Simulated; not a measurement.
# CH7NOSi2: ladder of methods at one geometry, by script

A script is to give a ladder of methods at one geometry; the system is CH7NOSi2. SMILES: N[SiH2]C1O[SiH2]1.

All numbers are computed with an electronic-structure code, driven from Python. The levels of theory stand in the script.

**1. The structure**

Bond lengths: N1–Si2 1.708 Å, Si2–C3 1.838 Å, C3–O4 1.528 Å, C3–Si5 1.855 Å, O4–Si5 1.706 Å, N1–H6 0.966 Å, N1–H7 1.065 Å, Si2–H8 1.438 Å, Si2–H9 1.456 Å, C3–H10 1.067 Å, Si5–H11 1.469 Å, Si5–H12 1.472 Å. Angles (14 of 22 angles, heavy atoms first): N1–Si2–C3 109.3°, Si2–C3–O4 118.7°, Si2–C3–Si5 114.4°, O4–C3–Si5 59.6°, C3–O4–Si5 69.8°, C3–Si5–O4 50.6°, N1–Si2–H8 109.4°, N1–Si2–H9 103.3°, C3–Si2–H8 108.1°, C3–Si2–H9 114.6°, Si2–N1–H6 110.6°, Si2–N1–H7 106.5°, Si2–C3–H10 117.3°, O4–C3–H10 115.8°.

No structure file is read: the coordinates are typed or built in the script.

**2. The code**

The input, ch7nosi2.py:

```python
"""CH7NOSi2 at several levels of theory."""

from pathlib import Path

import dft
import numpy as np

GEOMETRY = """
N    -0.59410   -0.20910    2.25470
Si   -0.82910   -0.53690    0.59550
C     0.11330    0.68450   -0.40320
O     1.62430    0.50640   -0.54380
Si    0.83530    0.00010   -1.96890
H     0.34690   -0.21300    2.47150
H    -0.86800    0.80980    2.40320
H    -2.22410   -0.39520    0.27430
H    -0.37290   -1.91260    0.45920
H    -0.23730    1.69240   -0.40160
H     1.05920   -1.44640   -2.09610
H     1.22370    0.96470   -3.01090
"""


def main() -> None:
    ch7nosi2 = dft.Crystal.molecule()
    for line in GEOMETRY.strip().splitlines():
        symbol, *xyz = line.split()
        ch7nosi2 = ch7nosi2.atom(symbol, [float(v) for v in xyz])

    model = ch7nosi2.calculation().basis(gaussian="cc-pVDZ")

    print("functional    E (Ha)        dipole (D)   HOMO (eV)  LUMO (eV)")
    for name in ["b3lyp", "revpbe", "pbe0", "lc_wpbe"]:
        rep = model.functional(name).forces().orbitals().run(runs_dir="runs").report
        lines = Path(rep["orbitals_path"]).read_text().splitlines()
        field_of = lambda key: [line.split("=")[1].strip() for line in lines if line.startswith(key)]
        orbitals = [(27.211386 * float(e), s, float(n)) for e, s, n in zip(field_of("Ene="), field_of("Spin="), field_of("Occup="))]
        homo = max(e for e, _, n in orbitals if n > 0.5)
        lumo = min(e for e, _, n in orbitals if n < 0.5)
        dipole = 4.803205 * np.linalg.norm(rep["charge_distribution"]["dipole_moment_e_ang"])
        print(f"{name:10s} {rep['free_energy_ev'] / 27.211386246:14.6f} {dipole:9.3f} {homo:11.3f} {lumo:10.3f}")


if __name__ == "__main__":
    main()
```

**3. What the engine is handed**

The engine receives this input (first run):

```yaml
crystal:
  periodic: [false, false, false]
  atoms:
    - { symbol: "N", position_ang: [-0.5941, -0.2091, 2.2547] }
    - { symbol: Si, position_ang: [-0.8291, -0.5369, 0.5955] }
    - { symbol: C, position_ang: [0.1133, 0.6845, -0.4032] }
    - { symbol: O, position_ang: [1.6243, 0.5064, -0.5438] }
    - { symbol: Si, position_ang: [0.8353, 0.0001, -1.9689] }
    - { symbol: H, position_ang: [0.3469, -0.213, 2.4715] }
    - { symbol: H, position_ang: [-0.868, 0.8098, 2.4032] }
    - { symbol: H, position_ang: [-2.2241, -0.3952, 0.2743] }
    - { symbol: H, position_ang: [-0.3729, -1.9126, 0.4592] }
    - { symbol: H, position_ang: [-0.2373, 1.6924, -0.4016] }
    - { symbol: H, position_ang: [1.0592, -1.4464, -2.0961] }
    - { symbol: H, position_ang: [1.2237, 0.9647, -3.0109] }
basis:
  gaussian:
    orbitals: cc-pVDZ
hamiltonian:
  xc: b3lyp
output:
  orbitals: {}
  forces: true
```

**4. Launch**

Launch:

```bash
$ python ch7nosi2.py
```

Standard output:

```text
functional    E (Ha)        dipole (D)   HOMO (eV)  LUMO (eV)
b3lyp         -751.278157     1.962      -6.463     -0.996
revpbe        -751.064480     1.644      -5.325     -1.517
pbe0          -750.803815     1.993      -6.728     -0.800
lc_wpbe       -750.947923     2.251      -9.386      1.388
```

Wall time 24 s (1 thread of Arm Neoverse V1, shared host); peak memory 0.31 GiB.

**5. Inputs of later runs**

The engine's inputs for the other runs:

Run 2, against run 1:

```diff
@@ -20 +20 @@
-  xc: b3lyp
+  xc: revpbe
```

Run 3, against run 1:

```diff
@@ -20 +20 @@
-  xc: b3lyp
+  xc: pbe0
```

Run 4, against run 1:

```diff
@@ -20 +20 @@
-  xc: b3lyp
+  xc: lc_wpbe
```

**6. What each run gave**

One row for each of the 4 runs:

```csv
run,functional,energy (eV),SCF cycles,CPU time (s)
1,b3lyp,-20443.3201,18,6.3
2,revpbe,-20437.5057,20,4.8
3,pbe0,-20430.4126,18,6.4
4,lc_wpbe,-20434.3340,18,5.8
```

Totals under unlike functionals or potentials can't be compared directly.

The fields below are those of run 1.

**7. The molecule's orbitals and density**

The fields below are evaluated on a grid from the run's orbitals.

Frontier orbitals at B3LYP/cc-pVDZ, with the share of their density that lies nearest to each atom:

```csv
orbital,energy (eV),lies on
HOMO,-6.46,N1 33 %; C3 20 %; O4 18 %
LUMO,-1.00,"Si5 38 %; H11, H12 about 17 % each; C3 14 %"
```

ELF in a plane through or near 5 of the atoms.

Values, 10 rows by 14 columns:
```
0.00 0.00 0.00 0.00 0.00 0.00 0.00 0.00 0.00 0.00 0.00 0.00 0.00 0.00
0.00 0.00 0.00 0.00 0.00 0.00 0.00 0.00 0.00 0.00 0.00 0.00 0.00 0.00
0.00 0.00 0.01 0.03 0.00 0.01 0.53 0.43 0.00 0.01 0.06 0.00 0.00 0.00
0.00 0.01 0.90 0.98 0.09 0.05 0.87 0.80 0.01 0.76 0.95 0.23 0.00 0.00
0.00 0.18 1.00 1.00 0.42 0.56 0.41 0.82 0.28 0.74 0.89 0.19 0.00 0.00
0.00 0.03 0.69 0.85 0.69 0.16 0.68 0.52 0.41 0.85 0.85 0.63 0.00 0.00
0.00 0.00 0.02 0.49 0.98 0.69 0.05 0.73 0.21 0.25 0.61 0.25 0.00 0.00
0.00 0.00 0.01 0.75 1.00 0.63 0.06 1.00 0.99 0.15 0.01 0.00 0.00 0.00
0.00 0.00 0.00 0.05 0.32 0.02 0.01 0.87 0.88 0.10 0.00 0.00 0.00 0.00
0.00 0.00 0.00 0.00 0.00 0.00 0.00 0.00 0.00 0.00 0.00 0.00 0.00 0.00
```
The map spans 11.8 Å across and 8.9 Å up, centred on the molecule. Atoms in the plane (x, y in Å): Si2 (0.9, -0.6), C3 (-0.5, 0.6), Si5 (-2.1, -0.1), H7 (2.5, 1.0), H12 (-3.3, 0.7).

On the surface of density 0.002 e/bohr³ the electrostatic potential runs from -1.55 V near N1 to 1.83 V near Si5.

**8. What came out**

```
                                       quantity    value
                                  runs compared        4
HOMO-LUMO gap of the mean field (B3LYP/cc-pVDZ)  5.47 eV
```

**Reading.** All 4 runs converged (18 to 20 cycles). Caveats:
- The geometry is a force-field or estimated start, not a minimum of this method, and the basis set is short of its limit. A lower total doesn't mark the better method: functionals have no common bound, and MP2 and coupled cluster aren't variational.
- b3lyp holds the VWN-RPA fit, as in Gaussian; the form of ORCA and Turbomole is b3lyp5.
- Levels such as HOMO and LUMO are orbital energies: with these approximate functionals they aren't the ionisation energy and electron affinity, and their gap isn't the fundamental gap.
- For Al to Cl the sets with a tight d function, cc-pV(X+d)Z, are usual.
